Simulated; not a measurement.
# C5H10O2 (pivalic acid) at HF/6-31G(d) (spherical functions)

What is the energy change on altering one bond length of C5H10O2 (pivalic acid) at HF/6-31G* (spherical functions)? 

Program for the calculation: unnamed code.

31 further runs of the same task are left out: 31 set aside as unsound or not needed. Runs told in other sessions of the task aren't counted.

## Step 1: The structure to begin with

C5H10O2 has 17 atoms, charge 0, and is taken as a singlet. SMILES: `CC(C)(C)C(=O)O`. The coordinates come from a PBE0-D4/def2-TZVP relaxation. This is one conformer, not always the lowest.

Bond lengths: C1–C2 1.531 Å, C2–C3 1.522 Å, C2–C4 1.531 Å, C2–C5 1.518 Å, C5–O6 1.201 Å, C5–O7 1.347 Å, C1–H8 1.093 Å, C1–H9 1.093 Å, C1–H10 1.091 Å, C3–H11 1.091 Å, C3–H12 1.093 Å, C3–H13 1.091 Å, C4–H14 1.093 Å, C4–H15 1.091 Å, C4–H16 1.093 Å, O7–H17 0.967 Å. Some angles: C1–C2–C3 110.3°, C1–C2–C4 109.8°, C1–C2–C5 108.7°, C3–C2–C4 110.3°, C3–C2–C5 109.0°, C4–C2–C5 108.8°, C2–C5–O6 125.9°, C2–C5–O7 112.4°, O6–C5–O7 121.7°, C2–C1–H8 109.3°.

## Step 2: A single-point energy at HF/6-31G(d) (spherical functions)

File run.yaml:

```yaml
crystal:
  periodic: [false, false, false]
  atoms:
    - symbol: C
      position_ang: [0.953960, -0.215420, 1.171820]
    - symbol: C
      position_ang: [0.048910, -0.106690, -0.058140]
    - symbol: C
      position_ang: [0.700200, -0.786210, -1.253580]
    - symbol: C
      position_ang: [-1.310030, -0.745560, 0.239770]
    - symbol: C
      position_ang: [-0.162110, 1.361470, -0.379850]
    - symbol: O
      position_ang: [0.135080, 1.907600, -1.407630]
    - symbol: O
      position_ang: [-0.739280, 2.030750, 0.636640]
    - symbol: H
      position_ang: [1.125160, -1.269570, 1.403300]
    - symbol: H
      position_ang: [1.925340, 0.250840, 0.989670]
    - symbol: H
      position_ang: [0.501090, 0.259740, 2.042720]
    - symbol: H
      position_ang: [0.073700, -0.706770, -2.143210]
    - symbol: H
      position_ang: [0.856840, -1.844570, -1.032190]
    - symbol: H
      position_ang: [1.665020, -0.334150, -1.488050]
    - symbol: H
      position_ang: [-1.170950, -1.807300, 0.457730]
    - symbol: H
      position_ang: [-1.790460, -0.277080, 1.099430]
    - symbol: H
      position_ang: [-1.981440, -0.663720, -0.618530]
    - symbol: H
      position_ang: [-0.831030, 2.946640, 0.340090]
basis:
  gaussian: {orbitals: 6-31G_st_-spherical.json}
output: {orbitals: {seedname: orbitals}}
accuracy: high
hamiltonian: {xc: hf}
```

The basis set 6-31G* is read from a file made from the Basis Set Exchange's data (not shown).

Run with:

```bash
$ dft run run.yaml --threads 1 --pin off --max-ram 3480MiB --events-out events.jsonl --progress --plain --runs-dir runs
```

The program printed:

```text
Warning: RAYON_NUM_THREADS=1 ignored (pool sized by the plan → 1); use --threads N
Functional definition: HF
  name "HF"
  exchange = exact_x
  correlation = 0
2996 factors; integrals over basis functions are off by at most 3.6e-9 eV
mean field evaluation 1: about -9380.4044 eV, gradient 4.7e1 eV
mean field evaluation 2: about -9380.4102 eV, gradient 4.7e1 eV
mean field evaluation 4: about -9385.4212 eV, gradient 5.5e0 eV
mean field evaluation 8: about -9385.5097 eV, gradient 4.6e-1 eV
mean field -9385.51132480 eV, -344.9111794584 hartree, gradient 1.8e-8 eV, S^2 0.000000; 0 other end points of the search recorded, 0 dependent functions left out
reference -9385.51132480 eV, -344.9111794584 hartree; 28, 28 occupied and 90, 90 virtual orbitals, 2996 factors
Total energy: -9385.51132480 eV, -344.9111794584 hartree
```

Wall time 5.7 s (1 thread of Intel Xeon Platinum 8559C (Emerald Rapids), shared host); peak memory 0.49 GiB.

## Step 3: The distorted shape at the same level

File input.yaml:

```yaml
crystal:
  periodic: [false, false, false]
  atoms:
    - {symbol: C, position_ang: [0.912236, 0.103104, 1.106432]}
    - {symbol: C, position_ang: [0.007186, 0.211834, -0.123528]}
    - {symbol: C, position_ang: [0.658476, -0.467686, -1.318968]}
    - {symbol: C, position_ang: [-1.351754, -0.427036, 0.174382]}
    - {symbol: C, position_ang: [-0.203834, 1.679994, -0.445238]}
    - {symbol: O, position_ang: [0.093356, 2.226124, -1.473018]}
    - {symbol: O, position_ang: [-0.781004, 2.349274, 0.571252]}
    - {symbol: H, position_ang: [1.083436, -0.951046, 1.337912]}
    - {symbol: H, position_ang: [1.883616, 0.569364, 0.924282]}
    - {symbol: H, position_ang: [0.459366, 0.578264, 1.977332]}
    - {symbol: H, position_ang: [0.031976, -0.388246, -2.208598]}
    - {symbol: H, position_ang: [0.815116, -1.526046, -1.097578]}
    - {symbol: H, position_ang: [1.623296, -0.015626, -1.553438]}
    - {symbol: H, position_ang: [-1.170950, -1.807300, 0.457730]}
    - {symbol: H, position_ang: [-1.832184, 0.041444, 1.034042]}
    - {symbol: H, position_ang: [-2.023164, -0.345196, -0.683918]}
    - {symbol: H, position_ang: [-0.872754, 3.265164, 0.274702]}
basis:
  gaussian: {orbitals: 6-31G_st_-spherical.json}
hamiltonian: {xc: hf}
accuracy: high
output: {orbitals: {seedname: orbitals}}
```

The basis set 6-31G* is read from a file made from the Basis Set Exchange's data (not shown).

Run with:

```bash
$ dft run input.yaml --threads 1 --pin off --max-ram 3480MiB --events-out events.jsonl --progress --plain --runs-dir runs
```

The program printed:

```text
Warning: RAYON_NUM_THREADS=1 ignored (pool sized by the plan → 1); use --threads N
[... 4 set-up lines as earlier in the session ...]
3001 factors; integrals over basis functions are off by at most 3.5e-9 eV
mean field evaluation 1: about -9379.2382 eV, gradient 4.7e1 eV
mean field evaluation 2: about -9379.2436 eV, gradient 4.7e1 eV
mean field evaluation 4: about -9384.2643 eV, gradient 5.5e0 eV
mean field evaluation 8: about -9384.3557 eV, gradient 4.7e-1 eV
mean field -9384.35743097 eV, -344.8687746421 hartree, gradient 1.9e-8 eV, S^2 0.000000; 0 other end points of the search recorded, 0 dependent functions left out
reference -9384.35743097 eV, -344.8687746421 hartree; 28, 28 occupied and 90, 90 virtual orbitals, 3001 factors
Total energy: -9384.35743097 eV, -344.8687746421 hartree
```

Run time: 5.7 s. Hardware: 1 thread of Intel Xeon Platinum 8559C (Emerald Rapids), shared host; peak memory 0.49 GiB.

## Step 4: Results

At HF/6-31G* (spherical functions):

```
                                                          quantity          value
                                         first shape: total energy  -344.91118 Eh
                                          first shape: HOMO energy      -11.81 eV
                                          first shape: LUMO energy        5.15 eV
                                        first shape: HOMO–LUMO gap       16.95 eV
                                     distorted shape: total energy  -344.86877 Eh
                                      distorted shape: HOMO energy      -11.69 eV
                                      distorted shape: LUMO energy        4.65 eV
                                    distorted shape: HOMO–LUMO gap       16.35 eV
energy change with the C4–H14 bond stretched from 1.093 to 1.421 Å       1.154 eV
```

**Reading.** With the C4–H14 bond stretched from 1.093 to 1.421 Å the energy rises by 1.15 eV (111 kJ/mol). The first shape isn't relaxed at this level, so the change isn't measured from a minimum.
